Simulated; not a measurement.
# Na: a trial structure relaxed

Where does Na go from the start given, F type (C2/m, No. 12)?

Program: an electronic-structure code. Level of theory: DFT PBE, scalar-relativistic, plane waves, PAW. These are calculated values, not measurements.

## (1) The starting structure

It takes space group C2/m (No. 12, monoclinic). The conventional cell has a = 7.633 Å, b = 4.552 Å, c = 10.109 Å, α = 90.00°, β = 102.17°, γ = 90.00°. Around Na (site symmetry m) lie 1 Na at 2.00 Å. Around Na (site symmetry m) lie 1 Na at 2.01 Å.

As a file:

```
CELL_PARAMETERS angstrom
3.81655 -2.27605 0.00000
3.81655 2.27605 0.00000
-2.13173 0.00000 9.88142
ATOMIC_POSITIONS crystal
Na 0.05040 0.05040 0.09960
Na 0.94960 0.94960 0.90040
Na 0.50500 0.50500 0.60000
Na 0.49500 0.49500 0.40000
```

## (2) Quick check of gap, pressure and forces

File input.yaml:

```yaml
crystal:
  lattice:
    - [3.8165500068, -2.2760516404, 0.0]
    - [3.8165500068, 2.2760516404, 0.0]
    - [-2.1317305367, 0.0, 9.8814226835]
  atoms:
    - { symbol: Na, position: [0.0504, 0.0504, 0.0996] }
    - { symbol: Na, position: [0.9496, 0.9496, 0.9004] }
    - { symbol: Na, position: [0.505, 0.505, 0.6] }
    - { symbol: Na, position: [0.495, 0.495, 0.4] }
basis:
  ecutwfc: 420
kpoints:
  mp_grid: { grid: [6, 6, 2] }
hamiltonian:
  xc: pbe
scf:
  occupations: { method: gaussian, width: 0.1 }
  lower_state_search: "off"
output:
  forces: true
  stress: true
  eigenvalues: true
```

Output, cut to the lines that bear on the results:

```text
Warning: RAYON_NUM_THREADS=1 ignored (pool sized by the plan → 1); use --threads N
[...]
Pseudopotentials: kind: paw
Pseudopotential: Na, paw, valence charge 9, recommended cutoff 420 eV (normal), Na.paw
Functional definition: PBE
[...]
Crystal: 4 atoms, lattice volume = 171.673 Å³
Basis set: ecut = 420 eV, 3383 PW (Γ), exchange–correlation on 60×60×144 points (8 copies of the dense FFT grid, shifted against one another)
Bands: 22, of which v1, the nominal top of the filled ones, is band 18 counted from 1 (17 counted from 0)
Symmetry: 4 space group operations
Space group: C2/m (ITA 12), of the structure as read, at distance tolerance 5.6e-5 Å
k-points: 26 of 72
[...]
SCF converged after 8 iterations
Free energy (F): -5942.565068 eV
[...]
E sigma→0 (E₀):  -5942.559429 eV
Entropy (-TS):   -0.011279 eV (-2.820 meV/atom)
Fermi energy:    1.213383 eV
[...]
--- Forces (eV/Å), atoms counted from 1 ---
  atom   1  Na     0.55757197    -0.00000000     2.96932712
  atom   2  Na    -0.55757197     0.00000000    -2.96932712
  atom   3  Na    -0.53414367    -0.00000000     2.90946308
  atom   4  Na     0.53414367     0.00000000    -2.90946308
[...]
--- Stress (GPa, compression-positive) ---
       -1.909873      -0.000000       0.075652
       -0.000000      -2.715816      -0.000000
        0.075652      -0.000000       9.521313
  P = ⅓ Tr σ = 1.6319 GPa (16.319 kbar)
--- Band table (eV; the first three rows and the last of 26) ---
[... band rows left out ...]
[...]
```

Wall time 4.4 s (1 thread of an Arm CPU, shared host); peak memory 0.37 GiB.

The probe gives pressure 1.6 GPa, largest force 3.02 eV/Å, gap on this mesh none (metal). Stress or forces are large, so a loose relaxation on a coarse mesh comes first.

## (3) Rough relaxation on the coarse mesh

input.yaml: that of step 2 with these lines changed.

```diff
@@ -13,3 +13,3 @@
 kpoints:
-  mp_grid: { grid: [6, 6, 2] }
+  mp_grid: { grid: [4, 4, 2] }
 hamiltonian:
@@ -23 +23,6 @@
   eigenvalues: true
+relax:
+  adjacent_minimum: "off"
+  f_tol: 0.04
+  max_steps: 70
+  cell: { stress_tol: 0.4 }
```

Output:

```text
Warning: RAYON_NUM_THREADS=1 ignored (pool sized by the plan → 1); use --threads N
Engine: dft, aarch64-unknown-linux-gnu
Pseudopotentials: kind: paw
Pseudopotential: Na, paw, valence charge 9, recommended cutoff 420 eV (normal), Na.paw
Functional definition: PBE
  parameter kappa = 0.804
  parameter beta = 0.06672455060314922
  exchange = pbe_x(kappa = kappa, mu = beta*pi^2/3)
  correlation = pbe_c(beta = beta)
Crystal: 4 atoms, lattice volume = 171.673 Å³
Basis set: ecut = 420 eV, 3383 PW (Γ), exchange–correlation on 60×60×144 points (8 copies of the dense FFT grid, shifted against one another)
Bands: 22, of which v1, the nominal top of the filled ones, is band 18 counted from 1 (17 counted from 0)
Symmetry: 4 space group operations
Space group: C2/m (ITA 12), of the structure as read, at distance tolerance 5.6e-5 Å
k-points: 14 of 32
Non-local potential: Na, projectors of the file, l = 0: 3, l = 1: 2, l = 2: 1
PAW form: soft (Blöchl's): semilocal exchange-correlation on the pseudo side does not see the compensation charge
PAW one-centre angular grid: Na, 110 points (default); XC on 64 Gauss nodes
Initial density: superposition of atomic densities (neutral atoms: chi_scale 0, normalization atom), corrected by the library's trained network
Initial wavefunctions: pseudopotential atomic-orbital guess
Functional: x = pbe(κ = 0.804, μ = 0.2195149727645171), c = pbe(β = 0.06672455060314922)
SCF iter   1: F=—  HF=-5942.567812 eV  |F-HF|=—  |Δ(HF+E_count)|=         —  Δρ=4.33e-3  dr2=1.12e-1  ethr=1.77e-3  ⟨swp⟩=5.1  Hψ=1337  notcnv=0
preconditioner: auto → Kerker (q_TF=auto, 2.103 Å⁻¹)  [metal: Δε(μ)=0.098 eV  Ē_g=3.015 eV  σ=0.100 eV  W_gap=0.50  n_scr=30 (ndim 8)  ℏωp=5.7 eV  f_vac=0.000  D(μ)=3.17/eV (n_scr^D=20)]
SCF iter   2: F=—  HF=-5942.557558 eV  |F-HF|=—  |Δ(HF+E_count)|=   1.03e-2  Δρ=3.14e-3  dr2=6.86e-2  ethr=3.12e-4  ⟨swp⟩=1.0  Hψ=420  notcnv=0
preconditioner: auto → Resta (q_TF=auto, 2.103 Å⁻¹)  ε∞=4.5  [insulator: Δε(μ)=0.109 eV  Ē_g=3.015 eV  σ=0.100 eV  W_gap=0.55  n_scr=30 (ndim 8)  ℏωp=5.7 eV  f_vac=0.000  D(μ)=3.13/eV (n_scr^D=20)  ε∞_Penn≈4.5]
SCF iter   3: F=—  HF=-5942.543533 eV  |F-HF|=—  |Δ(HF+E_count)|=   1.40e-2  Δρ=1.29e-3  dr2=1.16e-2  ethr=1.90e-4  ⟨swp⟩=1.6  Hψ=326  notcnv=0
SCF iter   4: F=—  HF=-5942.539734 eV  |F-HF|=—  |Δ(HF+E_count)|=   3.80e-3  Δρ=3.52e-4  dr2=1.78e-4  ethr=3.22e-5  ⟨swp⟩=3.0  Hψ=507  notcnv=0
SCF iter   5: F=—  HF=-5942.540017 eV  |F-HF|=—  |Δ(HF+E_count)|=   2.83e-4  Δρ=6.01e-5  dr2=2.06e-5  ethr=4.95e-7  ⟨swp⟩=2.0  Hψ=339  notcnv=0
SCF iter   6: F=—  HF=-5942.539799 eV  |F-HF|=—  |Δ(HF+E_count)|=   2.18e-4  Δρ=3.16e-5  dr2=1.39e-5  ethr=5.72e-8  ⟨swp⟩=2.0  Hψ=492  notcnv=0
SCF iter   7: F=—  HF=-5942.539798 eV  |F-HF|=—  |Δ(HF+E_count)|=   5.68e-7  Δρ=9.13e-6  dr2=4.00e-7  ethr=3.86e-8  ⟨swp⟩=1.3  Hψ=313  notcnv=0
SCF iter   8: F=-5942.539798 eV  HF=-5942.539798 eV  |F-HF|=9.68e-9  |Δ(HF+E_count)|=   1.59e-7  Δρ=2.61e-6  dr2=2.08e-8  ethr=2.78e-10  ⟨swp⟩=5.6  Hψ=1125  notcnv=0
SCF 1 converged in 8 iterations: F = -5942.539798 eV  dr2 = 2.08e-8
relax step   1: F+E_penalty+E_count = -5942.53979835 eV  Δ(F+E_penalty+E_count) = +0.000e0 eV  max|allowed force component| = 2.987e0 eV/Å  Δτ_max = 0.0000 Å  P = +1.653 GPa  Ω = 171.673 Å³  (8 SCF iters, dr2 threshold 1.00e-7 eV, accepted)
Crystal: 4 atoms, lattice volume = 151.128 Å³
Basis set: ecut = 420 eV, 2959 PW (Γ), exchange–correlation on 60×60×144 points (8 copies of the dense FFT grid, shifted against one another)
Initial density: handed on by an earlier stage of this run
Initial wavefunctions: those handed on with the density
iter 1 solved again at ethr=3.00e-6 eV; its pass at ethr=3.10e-3 eV (dr2=1.08e-3 eV) is discarded
SCF iter   1: F=—  HF=-5943.493084 eV  |F-HF|=—  |Δ(HF+E_count)|=         —  Δρ=8.89e-4  dr2=1.13e-3  ethr=3.00e-6  ⟨swp⟩=2.0  Hψ=1843  notcnv=0
preconditioner: auto → Resta (q_TF=auto, 2.148 Å⁻¹)  ε∞=4.4  [insulator: Δε(μ)=0.163 eV  Ē_g=3.267 eV  σ=0.100 eV  W_gap=0.68  n_scr=30 (ndim 8)  ℏωp=6.0 eV  f_vac=0.000  D(μ)=1.92/eV (n_scr^D=4)  ε∞_Penn≈4.4]
SCF iter   2: F=—  HF=-5943.493201 eV  |F-HF|=—  |Δ(HF+E_count)|=   1.17e-4  Δρ=5.12e-4  dr2=4.69e-4  ethr=3.00e-6  ⟨swp⟩=1.0  Hψ=308  notcnv=0
SCF iter   3: F=—  HF=-5943.493264 eV  |F-HF|=—  |Δ(HF+E_count)|=   6.30e-5  Δρ=1.26e-4  dr2=9.97e-5  ethr=1.30e-6  ⟨swp⟩=1.5  Hψ=315  notcnv=0
SCF iter   4: F=—  HF=-5943.493141 eV  |F-HF|=—  |Δ(HF+E_count)|=   1.23e-4  Δρ=5.42e-5  dr2=6.19e-6  ethr=2.77e-7  ⟨swp⟩=1.3  Hψ=313  notcnv=0
SCF iter   5: F=-5943.493140 eV  HF=-5943.493140 eV  |F-HF|=1.07e-7  |Δ(HF+E_count)|=   3.80e-7  Δρ=1.31e-5  dr2=1.84e-7  ethr=1.11e-9  ⟨swp⟩=3.9  Hψ=1497  notcnv=0
SCF 2 converged in 5 iterations: F = -5943.493140 eV  dr2 = 1.84e-7
relax step   2: F+E_penalty+E_count = -5943.49314009 eV  Δ(F+E_penalty+E_count) = -9.533e-1 eV  max|allowed force component| = 2.047e0 eV/Å  Δτ_max = 0.1074 Å  P = +1.630 GPa  Ω = 151.128 Å³  energy of the carried Pulay correction = +2.739e-4 eV  (5 SCF iters, dr2 threshold 4.00e-7 eV, accepted)
Crystal: 4 atoms, lattice volume = 138.420 Å³
Basis set: ecut = 420 eV, 2691 PW (Γ), exchange–correlation on 60×60×144 points (8 copies of the dense FFT grid, shifted against one another)
iter 1 solved again at ethr=4.95e-6 eV; its pass at ethr=3.10e-3 eV (dr2=1.78e-3 eV) is discarded
SCF iter   1: F=—  HF=-5944.386600 eV  |F-HF|=—  |Δ(HF+E_count)|=         —  Δρ=1.01e-3  dr2=1.75e-3  ethr=4.95e-6  ⟨swp⟩=2.1  Hψ=1843  notcnv=0
preconditioner: auto → Kerker (q_TF=auto, 2.180 Å⁻¹)  [metal: Δε(μ)=0.061 eV  Ē_g=3.441 eV  σ=0.100 eV  W_gap=0.33  n_scr=30 (ndim 8)  ℏωp=6.3 eV  f_vac=0.000  D(μ)=2.15/eV (n_scr^D=4)]
SCF iter   2: F=—  HF=-5944.386720 eV  |F-HF|=—  |Δ(HF+E_count)|=   1.20e-4  Δρ=5.75e-4  dr2=7.83e-4  ethr=4.87e-6  ⟨swp⟩=1.0  Hψ=308  notcnv=0
SCF iter   3: F=—  HF=-5944.386824 eV  |F-HF|=—  |Δ(HF+E_count)|=   1.03e-4  Δρ=2.15e-4  dr2=8.96e-5  ethr=2.18e-6  ⟨swp⟩=1.9  Hψ=329  notcnv=0
SCF iter   4: F=—  HF=-5944.386778 eV  |F-HF|=—  |Δ(HF+E_count)|=   4.52e-5  Δρ=8.18e-5  dr2=1.63e-5  ethr=2.49e-7  ⟨swp⟩=2.0  Hψ=535  notcnv=0
SCF iter   5: F=—  HF=-5944.386780 eV  |F-HF|=—  |Δ(HF+E_count)|=   1.62e-6  Δρ=2.21e-5  dr2=1.78e-6  ethr=4.54e-8  ⟨swp⟩=2.0  Hψ=334  notcnv=0
SCF iter   6: F=-5944.386780 eV  HF=-5944.386780 eV  |F-HF|=5.11e-8  |Δ(HF+E_count)|=   5.17e-8  Δρ=7.39e-6  dr2=8.25e-8  ethr=1.11e-9  ⟨swp⟩=5.4  Hψ=1296  notcnv=0
SCF 3 converged in 6 iterations: F = -5944.386780 eV  dr2 = 8.25e-8
relax step   3: F+E_penalty+E_count = -5944.38677983 eV  Δ(F+E_penalty+E_count) = -8.936e-1 eV  max|allowed force component| = 1.029e0 eV/Å  Δτ_max = 0.1180 Å  P = +1.593 GPa  Ω = 138.420 Å³  energy of the carried Pulay correction = +4.616e-4 eV  (6 SCF iters, dr2 threshold 4.00e-7 eV, accepted)
[... from here on, the SCF cycles and remarks between the steps are left out ...]
relax step   4: F+E_penalty+E_count = -5944.91948072 eV  Δ(F+E_penalty+E_count) = -5.327e-1 eV  max|allowed force component| = 3.472e-1 eV/Å  Δτ_max = 0.1575 Å  P = +1.420 GPa  Ω = 134.817 Å³  energy of the carried Pulay correction = +5.177e-4 eV  (6 SCF iters, dr2 threshold 4.00e-7 eV, accepted)
relax step   5: F+E_penalty+E_count = -5945.13466296 eV  Δ(F+E_penalty+E_count) = -2.152e-1 eV  max|allowed force component| = 2.036e-1 eV/Å  Δτ_max = 0.2000 Å  P = +1.095 GPa  Ω = 137.141 Å³  energy of the carried Pulay correction = +4.814e-4 eV  (6 SCF iters, dr2 threshold 4.00e-7 eV, accepted)
relax step   6: F+E_penalty+E_count = -5945.26570327 eV  Δ(F+E_penalty+E_count) = -1.310e-1 eV  max|allowed force component| = 1.125e-1 eV/Å  Δτ_max = 0.1951 Å  P = +0.441 GPa  Ω = 145.998 Å³  energy of the carried Pulay correction = +3.479e-4 eV  (7 SCF iters, dr2 threshold 4.00e-7 eV, accepted)
relax step   7: F+E_penalty+E_count = -5945.31804759 eV  Δ(F+E_penalty+E_count) = -5.234e-2 eV  max|allowed force component| = 4.277e-2 eV/Å  Δτ_max = 0.2000 Å  P = +0.096 GPa  Ω = 152.151 Å³  energy of the carried Pulay correction = +2.595e-4 eV  (6 SCF iters, dr2 threshold 4.00e-7 eV, accepted)
relax step   8: F+E_penalty+E_count = -5945.35529372 eV  Δ(F+E_penalty+E_count) = -3.725e-2 eV  max|allowed force component| = 7.293e-2 eV/Å  Δτ_max = 0.2000 Å  P = -0.144 GPa  Ω = 156.582 Å³  energy of the carried Pulay correction = +1.979e-4 eV  (6 SCF iters, dr2 threshold 4.00e-7 eV, accepted)
relax step   9: F+E_penalty+E_count = -5945.40612836 eV  Δ(F+E_penalty+E_count) = -5.083e-2 eV  max|allowed force component| = 9.812e-2 eV/Å  Δτ_max = 0.1945 Å  P = -0.204 GPa  Ω = 156.882 Å³  energy of the carried Pulay correction = +1.938e-4 eV  (6 SCF iters, dr2 threshold 4.00e-7 eV, accepted)
relax step  10: F+E_penalty+E_count = -5945.46469176 eV  Δ(F+E_penalty+E_count) = -5.856e-2 eV  max|allowed force component| = 1.079e-1 eV/Å  Δτ_max = 0.1935 Å  P = -0.259 GPa  Ω = 156.638 Å³  energy of the carried Pulay correction = +1.971e-4 eV  (6 SCF iters, dr2 threshold 4.00e-7 eV, accepted)
relax step  11: F+E_penalty+E_count = -5945.53229949 eV  Δ(F+E_penalty+E_count) = -6.761e-2 eV  max|allowed force component| = 2.270e-2 eV/Å  Δτ_max = 0.0922 Å  P = +0.025 GPa  Ω = 148.786 Å³  energy of the carried Pulay correction = +3.074e-4 eV  (6 SCF iters, dr2 threshold 4.00e-7 eV, accepted)
relax step  12: F+E_penalty+E_count = -5945.55773090 eV  Δ(F+E_penalty+E_count) = -2.543e-2 eV  max|allowed force component| = 1.858e-2 eV/Å  Δτ_max = 0.1075 Å  P = +0.148 GPa  Ω = 145.429 Å³  energy of the carried Pulay correction = +3.562e-4 eV  (8 SCF iters, accepted)
relax step  13: F+E_penalty+E_count = -5945.55285772 eV  Δ(F+E_penalty+E_count) = +4.873e-3 eV  max|allowed force component| = 5.083e-2 eV/Å  Δτ_max = 0.0828 Å  P = +0.176 GPa  Ω = 143.715 Å³  energy of the carried Pulay correction = +3.816e-4 eV  (5 SCF iters, dr2 threshold 4.00e-7 eV, rejected (line search))
relax step  14: F+E_penalty+E_count = -5945.56849625 eV  Δ(F+E_penalty+E_count) = -1.077e-2 eV  max|allowed force component| = 7.122e-3 eV/Å  Δτ_max = 0.0260 Å  P = -0.019 GPa  Ω = 147.941 Å³  energy of the carried Pulay correction = +3.196e-4 eV  (7 SCF iters, accepted)
relax step  15: F+E_penalty+E_count = -5945.56772494 eV  Δ(F+E_penalty+E_count) = +7.713e-4 eV  max|allowed force component| = 3.146e-2 eV/Å  Δτ_max = 0.0522 Å  P = +0.030 GPa  Ω = 146.606 Å³  energy of the carried Pulay correction = +3.390e-4 eV  (6 SCF iters, accepted)
relax step  16: F+E_penalty+E_count = -5945.57002098 eV  Δ(F+E_penalty+E_count) = -2.296e-3 eV  max|allowed force component| = 1.139e-2 eV/Å  Δτ_max = 0.0436 Å  P = -0.012 GPa  Ω = 147.580 Å³  energy of the carried Pulay correction = +3.248e-4 eV  (7 SCF iters, accepted)
Basis set: ecut = 420 eV, 2873 PW (Γ), exchange–correlation on 60×60×160 points (8 copies of the dense FFT grid, shifted against one another)
Initial wavefunctions: pseudopotential atomic-orbital guess (no wavefunctions were taken with the density)
iter 1 solved again at ethr=3.87e-7 eV; its pass at ethr=3.10e-3 eV (dr2=1.39e-4 eV) is discarded
SCF iter   1: F=—  HF=-5945.563169 eV  |F-HF|=—  |Δ(HF+E_count)|=         —  Δρ=8.25e-4  dr2=5.84e-5  ethr=3.87e-7  ⟨swp⟩=2.8  Hψ=1888  notcnv=0
SCF iter   2: F=—  HF=-5945.577238 eV  |F-HF|=—  |Δ(HF+E_count)|=   1.41e-2  Δρ=4.11e-4  dr2=1.23e-5  ethr=1.62e-7  ⟨swp⟩=2.0  Hψ=563  notcnv=0
SCF iter   3: F=—  HF=-5945.580131 eV  |F-HF|=—  |Δ(HF+E_count)|=   2.89e-3  Δρ=8.94e-5  dr2=9.40e-7  ethr=3.41e-8  ⟨swp⟩=2.0  Hψ=563  notcnv=0
SCF iter   4: F=—  HF=-5945.580231 eV  |F-HF|=—  |Δ(HF+E_count)|=   1.00e-4  Δρ=7.21e-6  dr2=6.79e-8  ethr=2.61e-9  ⟨swp⟩=2.0  Hψ=562  notcnv=0
SCF iter   5: F=—  HF=-5945.580231 eV  |F-HF|=—  |Δ(HF+E_count)|=   2.15e-7  Δρ=1.56e-6  dr2=4.29e-9  ethr=1.89e-10  ⟨swp⟩=1.8  Hψ=346  notcnv=0
SCF iter   6: F=-5945.580231 eV  HF=-5945.580231 eV  |F-HF|=8.64e-11  |Δ(HF+E_count)|=   5.95e-9  Δρ=4.35e-7  dr2=3.08e-10  ethr=7.11e-12  ⟨swp⟩=3.8  Hψ=911  notcnv=0
SCF 17 converged in 6 iterations: F = -5945.580231 eV  dr2 = 3.08e-10
relax step  17: F+E_penalty+E_count = -5945.58023104 eV  Δ(F+E_penalty+E_count) = -1.021e-2 eV  max|allowed force component| = 1.131e-2 eV/Å  Δτ_max = 0.0000 Å  P = +0.128 GPa  Ω = 147.580 Å³  stress off target by 3.88e-1 GPa  SCF on the basis re-selected at this cell (its energy is not comparable with the rows above)  (6 SCF iters)
basis re-selected at this cell: Δ(F+E_penalty+E_count) = -1.021e-2 eV, ΔP = +0.140 GPa vs the last step (what re-selecting the basis moved, of the pressure what is left beyond the Pulay correction that the steps carried, after the strain that the cell walked since its last selection, with what the two solves' SCF thresholds leave and, on support functions, any second-order correction that the steps lacked; it is no measure of the basis error at this ecutwfc). The dense FFT grid was sized anew with the basis: this SCF ran on 30×30×80 points, the steps before it on 30×30×72, so part of this shift can come from that change (see relax.cell in the input reference). This SCF's stress stands 3.88e-1 GPa from its target on what of the cell is left free (relax.cell.stress_tol is 4.00e-1 GPa) and its largest allowed force component is 1.13e-2 eV/Å (relax.f_tol is 4.00e-2 eV/Å): within both
SCF converged after 6 iterations
Free energy (F): -5945.580231 eV
Harris-Foulkes:  -5945.580231 eV  (|F-HF|=8.64e-11)
Internal energy: -5945.571220 eV  (E = F + TS)
E sigma→0 (E₀):  -5945.575726 eV
Entropy (-TS):   -0.009011 eV (-2.253 meV/atom)
Fermi energy:    1.728630 eV
--- Per-component energies (eV) ---
  E_band       = -965.016003
  E_kinetic    = 480.722319
  E_local      = -5783.158328  (includes V_loc(G=0)·N_el)
  E_nonlocal   = 460.489865
  E_hartree    = 2116.890439
  E_xc         = -153.456210
  E_vxc        = -197.172053  (∫ρ·V_xc dr)
  E_paw        = -1052.659857  (= ΣΔE_a)
  E_vpaw       = -159.678898  (= ΣTr[D̂ρ^β])
  E_aug_tail   = -0.000124  (compensation charges beyond the density's cutoff)
  E_ewald      = -2014.399325
  E_smearing   = -0.009011  (= −TS)
  E_closure    = 0.000000  (closes the sum)
  Σ components = -5945.580231   (vs F -5945.580231, Δ=0.00e0)
--- Forces (eV/Å), atoms counted from 1 ---
  atom   1  Na     0.00026324     0.00000000     0.01027528
  atom   2  Na    -0.00026324    -0.00000000    -0.01027528
  atom   3  Na     0.00111776     0.00000000     0.01131140
  atom   4  Na    -0.00111776    -0.00000000    -0.01131140
  max |Σ_I F_I| component: 0.00e0 eV/Å
--- Stress (GPa, compression-positive) ---
        0.039249       0.000000      -0.103699
        0.000000      -0.012654       0.000000
       -0.103699       0.000000       0.357531
  P = ⅓ Tr σ = 0.1280 GPa (1.280 kbar)
--- Band table (eV; the first three rows and the last of 14) ---
  k-point 0: bands = ["-51.2765", "-51.2752", "-51.2750", "-51.2738", "-23.2178", "-23.1991", "-23.1977", "-23.1883", "-23.1824", "-23.1819", "-23.1814", "-23.1813", "-23.1811", "-23.1799", "-23.1785", "-23.1748", "-1.5212", "-0.3565", "-0.3401", "2.7915", "3.3293", "8.3262"]
  k-point 1: bands = ["-51.2764", "-51.2758", "-51.2745", "-51.2739", "-23.2127", "-23.2116", "-23.1871", "-23.1861", "-23.1846", "-23.1837", "-23.1822", "-23.1820", "-23.1806", "-23.1800", "-23.1770", "-23.1765", "-1.2259", "-1.2251", "1.0814", "1.0815", "5.5258", "5.5280"]
  k-point 2: bands = ["-51.2749", "-51.2740", "-51.2736", "-51.2727", "-23.2112", "-23.2104", "-23.2089", "-23.2079", "-23.2067", "-23.1976", "-23.1924", "-23.1856", "-23.1807", "-23.1804", "-23.1776", "-23.1753", "-0.4949", "0.4095", "0.9009", "3.4449", "4.5474", "6.8681"]
  k-point 13: bands = ["-51.2755", "-51.2753", "-51.2745", "-51.2744", "-23.2104", "-23.2091", "-23.1975", "-23.1969", "-23.1914", "-23.1896", "-23.1849", "-23.1845", "-23.1799", "-23.1794", "-23.1782", "-23.1781", "1.0560", "1.0915", "1.9290", "2.1729", "2.1862", "2.5564"]
--- Relaxed structure (16 steps of the walk, 15 accepted, 1 SCFs on fresh bases) ---
  F+E_penalty+E_count = -5945.58023104 eV   max|allowed force component| = 1.131e-2 eV/Å   (the final SCF, on the basis selected at the relaxed cell)
  cell:  # Å, volume = 147.5799 Å³
    - [3.8223135126046053, -1.683829952790972, -0.20770540137858734]
    - [3.8223135126046053, 1.683829952790972, -0.20770540137858756]
    - [-2.6727194146948503, -5.757971938277429e-16, 11.610196035209066]
  atoms:
    - { symbol: Na, position: [0.19346534855709077, 0.19346534855709074, 0.1244531385229183] }
    - { symbol: Na, position: [0.8065346514429093, 0.8065346514429094, 0.8755468614770817] }
    - { symbol: Na, position: [0.4181031808142196, 0.4181031808142196, 0.6243421353472499] }
    - { symbol: Na, position: [0.5818968191857802, 0.5818968191857803, 0.3756578646527497] }
```

Run time: 43 s. Hardware: 1 thread of an Arm CPU, shared host; peak memory 0.36 GiB.

Step by step:

| step | E - E(step 1) (eV/cell) | largest force component (eV/Å) | pressure (GPa) | volume (Å³) |
| --- | --- | --- | --- | --- |
| 1 | 0.0000 | 2.9867 | 1.65 | 171.67 |
| 2 | -0.9533 | 2.0470 | 1.63 | 151.13 |
| 3 | -1.8470 | 1.0294 | 1.59 | 138.42 |
| 4 | -2.3797 | 0.3472 | 1.42 | 134.82 |
| 5 | -2.5949 | 0.2036 | 1.09 | 137.14 |
| 6 | -2.7259 | 0.1125 | 0.44 | 146.00 |
| 7 | -2.7782 | 0.0428 | 0.10 | 152.15 |
| 8 | -2.8155 | 0.0729 | -0.14 | 156.58 |
| 9 | -2.8663 | 0.0981 | -0.20 | 156.88 |
| 10 | -2.9249 | 0.1079 | -0.26 | 156.64 |
| 11 | -2.9925 | 0.0227 | 0.02 | 148.79 |
| 12 | -3.0179 | 0.0186 | 0.15 | 145.43 |
| 13 | -3.0131 | 0.0508 | 0.18 | 143.72 |
| 14 | -3.0287 | 0.0071 | -0.02 | 147.94 |
| 15 | -3.0279 | 0.0315 | 0.03 | 146.61 |
| 16 | -3.0302 | 0.0114 | -0.01 | 147.58 |
| 17 | -3.0404 | 0.0113 | 0.13 | 147.58 |

Step 1 is the start. Step 17 repeats the geometry before it on a plane-wave basis chosen anew for that cell, so its energy need not be comparable with the rows above. 

Lengths and angles in the start's conventional setting:

|  | before | after | change |
| --- | --- | --- | --- |
| a (Å) | 7.633 | 7.656 | +0.3 % |
| b (Å) | 4.552 | 3.368 | -26.0 % |
| c (Å) | 10.109 | 11.914 | +17.9 % |
| β (°) | 102.17 | 106.07 | +3.8 % |
| volume (Å³/atom) | 42.92 | 36.89 | -14.0 % |
| shortest distance (Å) | 1.998 | 3.368 | +68.5 % |
| space group (0.01 Å) | C2/m | C2/m | same |

The run keeps the 4 symmetry operations of the start, so it could not have lowered the symmetry.

(Part 1 of 3 ends here.)
